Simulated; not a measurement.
**K3Ta2H9: from a guess to a relaxed structure**

The task: take a trial cell of K3Ta2H9 to zero force and stress.

Computed with an electronic-structure code (DFT PBE, scalar-relativistic, plane waves, PAW, unless a step's input says otherwise).

## (1) Starting point

The structure is tetragonal, space group P4/mmm (No. 123). Conventional cell: a = 4.707 Å, b = 4.707 Å, c = 14.120 Å, α = 90.00°, β = 90.00°, γ = 90.00°. K (site symmetry 4/mmm) has 12 H at 3.33 Å in its first shell of neighbours. Around K (site symmetry 4mm) lie 12 H at 3.33 Å. Around Ta (site symmetry 4mm) lie 6 H at 2.35 Å. H (site symmetry 2mm) is surrounded by 2 Ta at 2.35 Å and 4 K at 3.33 Å. H (site symmetry mmm) has 8 H at 3.33 Å and 4 K at 3.33 Å in its first shell of neighbours. Around H (site symmetry 4/mmm) lie 2 Ta at 2.35 Å and 4 K at 3.33 Å. H (site symmetry 4mm) has 1 Ta at 2.35 Å and 4 K at 3.33 Å in its first shell of neighbours.

As a file:

```
K Ta H
1.0
     4.70683    0.00000    0.00000
     0.00000    4.70683    0.00000
     0.00000    0.00000   14.12048
K Ta H
3 2 9
Direct
  0.50000 0.50000 0.00000
  0.50000 0.50000 0.33333
  0.50000 0.50000 0.66667
  0.00000 0.00000 0.83333
  0.00000 0.00000 0.16667
  0.50000 0.00000 0.83333
  0.50000 0.00000 0.16667
  0.50000 0.00000 0.50000
  0.00000 0.50000 0.83333
  0.00000 0.50000 0.16667
  0.00000 0.50000 0.50000
  0.00000 0.00000 0.00000
  0.00000 0.00000 0.33333
  0.00000 0.00000 0.66667
```

A structure generator made this guess: ordered vacancies on the cation sites of perovskite (P4/mmm, No. 123). Its size is a rough estimate.

## (2) A first look at the guess

File input.yaml:

```yaml
crystal:
  lattice:
    - [4.70682654, 0.0, 0.0]
    - [0.0, 4.70682654, 0.0]
    - [0.0, 0.0, 14.12047962]
  atoms:
    - { symbol: K, position: [0.5, 0.5, 0.0] }
    - { symbol: K, position: [0.5, 0.5, 0.33333333] }
    - { symbol: K, position: [0.5, 0.5, 0.66666667] }
    - { symbol: Ta, position: [0.0, 0.0, 0.83333333] }
    - { symbol: Ta, position: [0.0, 0.0, 0.16666667] }
    - { symbol: H, position: [0.5, 0.0, 0.83333333] }
    - { symbol: H, position: [0.5, 0.0, 0.16666667] }
    - { symbol: H, position: [0.5, 0.0, 0.5] }
    - { symbol: H, position: [0.0, 0.5, 0.83333333] }
    - { symbol: H, position: [0.0, 0.5, 0.16666667] }
    - { symbol: H, position: [0.0, 0.5, 0.5] }
    - { symbol: H, position: [0.0, 0.0, 0.0] }
    - { symbol: H, position: [0.0, 0.0, 0.33333333] }
    - { symbol: H, position: [0.0, 0.0, 0.66666667] }
basis:
  ecutwfc: 420
kpoints:
  mp_grid: { grid: [4, 4, 2] }
hamiltonian:
  xc: pbe
scf:
  occupations: { method: gaussian, width: 0.1 }
  lower_state_search: "off"
output:
  forces: true
  stress: true
  eigenvalues: true
```

On the command line:

```sh
$ dft run input.yaml --threads 1 --pin off --max-ram 2560MiB --backend cpu --events-out ev --progress --plain --runs-dir out
```

Output:

```text
[... 39 lines left out ...]
SCF 1 converged in 11 iterations: F = -24608.638462 eV  dr2 = 4.15e-8
SCF converged after 11 iterations
Free energy (F): -24608.638462 eV
Harris-Foulkes:  -24608.638462 eV  (|F-HF|=2.74e-8)
Internal energy: -24608.535621 eV  (E = F + TS)
E sigma→0 (E₀):  -24608.587041 eV
Entropy (-TS):   -0.102841 eV (-7.346 meV/atom)
Fermi energy:    1.836284 eV
--- Per-component energies (eV) ---
  E_band       = -1069.106957
  E_kinetic    = 1574.104361
  E_local      = -5443.661100  (includes V_loc(G=0)·N_el)
  E_nonlocal   = 72.856687
  E_hartree    = 2008.184644
  E_xc         = -900.660818
  E_vxc        = -976.916536  (∫ρ·V_xc dr)
  E_paw        = -19138.676843  (= ΣΔE_a)
  E_vpaw       = -311.850075  (= ΣTr[D̂ρ^β])
  E_aug_tail   = -0.008859  (compensation charges beyond the density's cutoff)
  E_ewald      = -2780.673693
  E_smearing   = -0.102841  (= −TS)
  E_closure    = 0.000000  (closes the sum)
  Σ components = -24608.638462   (vs F -24608.638462, Δ=0.00e0)
--- Forces (eV/Å), atoms counted from 1 ---
  atom   1  K      0.00000000     0.00000000     0.00000000
  atom   2  K      0.00000000     0.00000000     0.52572091
  atom   3  K      0.00000000     0.00000000    -0.52572091
  atom   4  Ta     0.00000000     0.00000000    -0.60944377
  atom   5  Ta     0.00000000     0.00000000     0.60944377
  atom   6  H      0.00000000     0.00000000     0.05296907
  atom   7  H      0.00000000     0.00000000    -0.05296907
  atom   8  H      0.00000000    -0.00000000     0.00000000
  atom   9  H      0.00000000     0.00000000     0.05296907
  atom  10  H      0.00000000     0.00000000    -0.05296907
  atom  11  H      0.00000000    -0.00000000     0.00000000
  atom  12  H     -0.00000000    -0.00000000     0.00000000
  atom  13  H      0.00000000     0.00000000    -2.29136233
  atom  14  H      0.00000000     0.00000000     2.29136233
  max |Σ_I F_I| component: 1.02e-29 eV/Å
--- Stress (GPa, compression-positive) ---
       -8.820405       0.000000       0.000000
        0.000000      -8.820405       0.000000
        0.000000       0.000000      -9.861637
  P = ⅓ Tr σ = -9.1675 GPa (-91.675 kbar)
--- Band table (eV; the first three rows and the last of 12) ---
  k-point 0: bands = ["-67.5036", "-67.5036", "-33.8867", "-33.8867", "-33.8866", "-33.8866", "-33.8391", "-33.8374", "-28.7321", "-28.1396", "-28.1390", "-12.2287", "-12.2051", "-12.2051", "-11.6230", "-11.6060", "-11.6005", "-11.6005", "-11.5992", "-11.5992", "-3.9347", "-3.4939", "-1.8678", "-1.8164", "-1.7843", "-0.6630", "-0.4474", "0.8973", "2.0929", "2.0929", "2.2581", "2.2672", "2.2672", "2.2887", "2.4543", "3.1296", "5.3482", "5.6405", "5.6405", "5.6908", "5.6908", "6.0237", "6.1065", "6.3265", "6.3924"]
  k-point 1: bands = ["-67.5036", "-67.5036", "-33.8867", "-33.8867", "-33.8866", "-33.8866", "-33.8391", "-33.8374", "-28.7321", "-28.1396", "-28.1390", "-12.2287", "-12.2051", "-12.2051", "-11.6224", "-11.6065", "-11.6005", "-11.6005", "-11.5992", "-11.5992", "-3.9320", "-3.4983", "-1.8677", "-1.8165", "-1.7840", "-0.7108", "-0.3448", "0.7846", "2.0930", "2.0930", "2.2581", "2.2671", "2.2671", "2.2887", "2.4544", "3.3069", "5.1963", "5.6418", "5.6418", "5.6894", "5.6894", "5.9346", "6.1064", "6.3431", "6.3457"]
  k-point 2: bands = ["-67.5036", "-67.5036", "-33.8883", "-33.8883", "-33.8866", "-33.8865", "-33.8391", "-33.8374", "-28.7314", "-28.1390", "-28.1384", "-12.2266", "-12.2253", "-12.2033", "-11.6208", "-11.6189", "-11.6181", "-11.6034", "-11.5989", "-11.5976", "-3.5728", "-3.1498", "-1.7676", "-1.6690", "-1.6652", "-0.4420", "-0.3515", "1.0229", "1.7173", "2.0278", "2.0730", "2.0739", "2.0815", "2.1404", "2.2847", "3.2415", "3.3968", "3.5077", "5.4773", "5.8845", "6.1177", "6.2786", "6.4078", "6.6096", "6.7616"]
  k-point 11: bands = ["-67.5035", "-67.5035", "-33.8898", "-33.8898", "-33.8898", "-33.8898", "-33.8388", "-33.8372", "-28.7295", "-28.1372", "-28.1366", "-12.2399", "-12.2399", "-12.2168", "-11.6325", "-11.6325", "-11.6303", "-11.6303", "-11.6116", "-11.5974", "-2.2843", "-1.2344", "-1.2344", "-1.2000", "-1.2000", "-0.5835", "-0.0014", "1.1815", "1.3357", "1.5461", "1.5461", "1.6149", "1.6149", "1.7920", "1.8038", "1.8844", "1.8844", "2.2935", "2.3036", "3.4764", "6.1438", "6.3370", "6.3789", "7.2005", "7.2005"]
```

Run time: 24 s. Hardware: 1 thread of Intel Xeon at 2.50GHz (Skylake/Cascade Lake), shared host; peak memory 0.54 GiB.

From the probe: pressure -9.2 GPa, largest force 2.29 eV/Å, gap on this mesh none (metal). A cheap, loose relaxation comes first.

(Part 1 of 3 ends here.)
